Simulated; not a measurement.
# CsCdF3: the cost of one run

Method: DFT r2SCAN, scalar-relativistic, plane waves, PAW.

3 further runs of the same task are left out: 3 set aside as unsound or not needed. Runs told in other sessions of the task aren't counted.

**1. The structure to begin with**

The structure is cubic, space group Pm-3m (No. 221). Conventional cell: a = 5.602 Å, b = 5.602 Å, c = 5.602 Å, α = 90.00°, β = 90.00°, γ = 90.00°. Cs (site symmetry m-3m) is surrounded by 12 Br at 3.96 Å. Hg (site symmetry m-3m) has 6 Br at 2.80 Å in its first shell of neighbours. Around Br (site symmetry 4/mmm) lie 2 Hg at 2.80 Å and 4 Cs at 3.96 Å.

Structure file:

```
CELL_PARAMETERS angstrom
5.60174 0.00000 0.00000
0.00000 5.60174 0.00000
0.00000 0.00000 5.60174
ATOMIC_POSITIONS crystal
Cs 0.00000 0.00000 0.00000
Hg 0.50000 0.50000 0.50000
Br 0.00000 0.50000 0.50000
Br 0.50000 0.00000 0.50000
Br 0.50000 0.50000 0.00000
```

It is the result of an earlier relaxation at this level (volume 35.16 Å³/atom; gap on the mesh: none (metal)).

**2. Br → F, Hg → Cd: the starting cell**

The start of CsCdF3: fractional positions of relaxed CsHgBr3, cell scaled by 0.832, a guess from tabulated radii.

**3. A first look at the start (CsCdF3)**

Contents of input.yaml:

```yaml
crystal:
  lattice:
    - [4.659778649, 0.0, 0.0]
    - [0.0, 4.659778649, 0.0]
    - [0.0, 0.0, 4.659778649]
  atoms:
    - { symbol: Cs, position: [0.0, 0.0, 0.0] }
    - { symbol: Cd, position: [0.5, 0.5, 0.5] }
    - { symbol: F, position: [0.0, 0.5, 0.5] }
    - { symbol: F, position: [0.5, 0.0, 0.5] }
    - { symbol: F, position: [0.5, 0.5, 0.0] }
basis:
  ecutwfc: 500
kpoints:
  mp_grid: { grid: [4, 4, 4] }
hamiltonian:
  xc: r2scan
scf:
  occupations: { method: gaussian, width: 0.1 }
output:
  forces: true
  stress: true
  eigenvalues: true
```

Started as:

```console
$ dft run input.yaml --threads 1 --pin off --max-ram 2560MiB --backend cpu --events-out ev --progress --plain --runs-dir out
```

**Question.** How long does this run take on 1 thread of Arm Neoverse V2, shared host, and how much memory does it need?

About 4.4 s, with a peak of 0.55 GiB.
